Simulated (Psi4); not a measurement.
# A workflow on C2F6O (SMILES FC(F)(F)OC(F)(F)F)

Aim: a series of 18 runs (PBE0-D4/def2-SVP, UPBE0-D4/def2-SVP) of C2F6O and its partners. 

Program for the calculation: Psi4 1.11.

**1. The structure to begin with**

C2F6O has 9 atoms, charge 0, and is taken as a singlet. As SMILES, `FC(F)(F)OC(F)(F)F`. Geometry: relaxed at PBE0-D4/def2-TZVP.

Bond lengths: F1–C2 1.316 Å, C2–F3 1.325 Å, C2–F4 1.324 Å, C2–O5 1.371 Å, O5–C6 1.371 Å, C6–F7 1.316 Å, C6–F8 1.324 Å, C6–F9 1.325 Å. Some angles: F1–C2–F3 109.4°, F1–C2–F4 108.9°, F1–C2–O5 106.5°, F3–C2–F4 108.3°, F3–C2–O5 112.3°, F4–C2–O5 111.4°, C2–O5–C6 120.1°, O5–C6–F7 106.5°, O5–C6–F8 111.4°, O5–C6–F9 112.3°.

**2. The energy at PBE0-D4/def2-SVP (density fitting) (run 1)**

Input file c2f6o.in:

```
memory 1600 MB

molecule system {
  0 1
  F      2.076690    -0.384510    -0.999750
  C      0.777760    -0.429490    -0.791080
  F      0.159870     0.303300    -1.706270
  F      0.367380    -1.682330    -0.915040
  O      0.570650     0.041580     0.479900
  C     -0.682950     0.436400     0.870810
  F     -0.666110     0.487120     2.186080
  F     -0.980110     1.637760     0.399820
  F     -1.623170    -0.409820     0.475530
  symmetry c1
}


energy('pbe0-d4/def2-SVP')
print_variables()
```

Run with:

```bash
$ psi4 -i c2f6o.in -o c2f6o.out -n 1
```

c2f6o.out, cut to the lines that bear on the results:

```text
[...]
  Running in c1 symmetry.
[...]
  Nuclear repulsion =  565.577163654716855
[...]
  Multiplicity = 1
[...]
  Nalpha       = 37
  Nbeta        = 37
[...]
    Number of basis functions: 126
[...]
   @DF-RKS iter   1:  -749.05519485337697    1.12665e-01   5.91589e-03 DIIS/ADIIS
[...]
   @DF-RKS iter   8:  -749.23296954134196   -1.51018e-08   4.38073e-07 DIIS
[...]
    Orbital Energies [Eh]
    ---------------------
    Doubly Occupied:
       1A    -24.844440     2A    -24.844366     3A    -24.840104
       4A    -24.840075     5A    -24.838654     6A    -24.838564
       7A    -19.318812     8A    -10.566318     9A    -10.566298
      10A     -1.398214    11A     -1.380868    12A     -1.287551
      13A     -1.285313    14A     -1.282364    15A     -1.279505
      16A     -1.166583    17A     -0.818453    18A     -0.729962
      19A     -0.698726    20A     -0.675549    21A     -0.671842
      22A     -0.653222    23A     -0.646948    24A     -0.569378
      25A     -0.532943    26A     -0.528635    27A     -0.522913
      28A     -0.518862    29A     -0.499053    30A     -0.498823
      31A     -0.483681    32A     -0.475466    33A     -0.473811
      34A     -0.460224    35A     -0.459584    36A     -0.448609
[...]
  @DF-RKS Final Energy:  -749.23296954134196
   => Energetics <=
    Nuclear Repulsion Energy =            565.5771636547168555
    One-Electron Energy =               -2164.8627006244805671
    Two-Electron Energy =                 911.8656591128918762
    DFT Exchange-Correlation Energy =     -61.8073508824909794
    Empirical Dispersion Energy =          -0.0057408019792854
    VV10 Nonlocal Energy =                  0.0000000000000000
    Total Energy =                       -749.2329695413419586
[...]
 Multipole Moments:
 ------------------------------------------------------------------------------------
     Multipole            Electronic (a.u.)      Nuclear  (a.u.)        Total (a.u.)
 ------------------------------------------------------------------------------------
 L = 1.  Multiply by 2.5417464519 to convert [e a0] to [Debye]
 Dipole X            :         -0.5684333            0.5431886           -0.0252447
 Dipole Y            :         -0.0414243            0.0395780           -0.0018463
 Dipole Z            :         -0.4780345            0.4568062           -0.0212283
 Magnitude           :                                                    0.0330355
[...]
```

It took 7.5 s on 1 thread of AMD EPYC 9R45 (Zen 5), shared host; peak memory 0.82 GiB.

**3. The distorted shape: the energy at PBE0-D4/def2-SVP (density fitting) (run 2)**

Input file run.py:

```python
import psi4

psi4.set_memory('1600 MB')
psi4.set_num_threads(1)
psi4.set_output_file('run.log', False)

m = psi4.geometry("""
0 1
F      3.74924687    -0.51892446    -2.14864695
C      1.29462491    -0.60392434    -1.75431780
F      0.30211052     0.57315393    -3.22438299
F      0.51911910    -2.97144882    -1.98856825
O      0.90324373     0.28626894     0.64748631
C     -1.46571694     1.03237061     1.38619915
F     -1.43389395     1.12821752     3.87169923
F     -2.02726795     3.30261199     0.49615704
F     -3.24247523    -0.56675343     0.63922821
units bohr
symmetry c1
""")

psi4.set_options({
    'basis': 'def2-SVP',
})

energy_value = psi4.energy('pbe0-d4', molecule=m)
print(f'pbe0-d4 energy: {energy_value:.10f} Eh')
for k, v in sorted(psi4.core.scalar_variables().items()):
    print(f'{k:45s} {v:18.10f}')
```

Run with:

```bash
$ python run.py
```

run.log, cut to the lines that bear on the results:

```text
[...]
  Running in c1 symmetry.
[...]
  Nuclear repulsion =  574.906889020448261
[...]
  Multiplicity = 1
[...]
  Nalpha       = 37
  Nbeta        = 37
[...]
    Number of basis functions: 126
[...]
   @DF-RKS iter   1:  -749.01055999356959    5.17124e-01   5.88582e-03 DIIS/ADIIS
[...]
   @DF-RKS iter   8:  -749.18480446805461   -4.71621e-08   2.55913e-07 DIIS
[...]
    Orbital Energies [Eh]
    ---------------------
    Doubly Occupied:
       1A    -24.884177     2A    -24.842203     3A    -24.838166
       4A    -24.835458     5A    -24.819725     6A    -24.818023
       7A    -19.301594     8A    -10.561471     9A    -10.552595
      10A     -1.492296    11A     -1.386244    12A     -1.309660
      13A     -1.283217    14A     -1.279926    15A     -1.270543
      16A     -1.158278    17A     -0.814519    18A     -0.755152
      19A     -0.709880    20A     -0.699203    21A     -0.693280
      22A     -0.658981    23A     -0.653125    24A     -0.590795
      25A     -0.544074    26A     -0.534637    27A     -0.523880
      28A     -0.516398    29A     -0.497988    30A     -0.493445
      31A     -0.484193    32A     -0.472294    33A     -0.467325
      34A     -0.458244    35A     -0.450793    36A     -0.438158
[...]
  @DF-RKS Final Energy:  -749.18480446805461
   => Energetics <=
    Nuclear Repulsion Energy =            574.9068890204482614
    One-Electron Energy =               -2183.0736480269943058
    Two-Electron Energy =                 920.9197917507520970
    DFT Exchange-Correlation Energy =     -61.9320729592138832
    Empirical Dispersion Energy =          -0.0057642530468114
    VV10 Nonlocal Energy =                  0.0000000000000000
    Total Energy =                       -749.1848044680546082
[...]
 Multipole Moments:
 ------------------------------------------------------------------------------------
     Multipole            Electronic (a.u.)      Nuclear  (a.u.)        Total (a.u.)
 ------------------------------------------------------------------------------------
 L = 1.  Multiply by 2.5417464519 to convert [e a0] to [Debye]
 Dipole X            :         -0.6877884            0.5204268           -0.1673616
 Dipole Y            :          0.1154603            0.0665725            0.1820327
 Dipole Z            :         -0.7121532            0.4230922           -0.2890610
 Magnitude           :                                                    0.3803973
[...]
```

The script printed:

```text
pbe0-d4 energy: -749.1848044681 Eh
CURRENT ENERGY                                   -749.1848044681
CURRENT REFERENCE ENERGY                         -749.1848044681
DD SOLVATION ENERGY                                 0.0000000000
DFT FUNCTIONAL TOTAL ENERGY                      -749.1790402150
DFT TOTAL ENERGY                                 -749.1848044681
DFT VV10 ENERGY                                     0.0000000000
DFT XC ENERGY                                     -61.9320729592
DISPERSION CORRECTION ENERGY                       -0.0057642530
GRID ELECTRONS ALPHA                               37.0000036845
GRID ELECTRONS BETA                                37.0000036845
GRID ELECTRONS TOTAL                               74.0000073689
NUCLEAR REPULSION ENERGY                          574.9068890204
ONE-ELECTRON ENERGY                             -2183.0736480270
PBE0-D4(BJ,EEQ)ATM DISPERSION CORRECTION ENERGY      -0.0057642530
PCM POLARIZATION ENERGY                             0.0000000000
PE ENERGY                                           0.0000000000
SCF ITERATION ENERGY                             -749.1848044681
SCF ITERATIONS                                      8.0000000000
SCF TOTAL ENERGY                                 -749.1848044681
TWO-ELECTRON ENERGY                               920.9197917508
XC GRID RADIAL POINTS                              75.0000000000
XC GRID SPHERICAL POINTS                          302.0000000000
XC GRID TOTAL POINTS                           192056.0000000000
```

Run time: 7.5 s. Hardware: 1 thread of AMD EPYC 9R45 (Zen 5), shared host; peak memory 0.82 GiB.

Runs 3 to 17 aren't shown in full; the table further down has their settings and results.

(Part 1 of 2 ends here.)
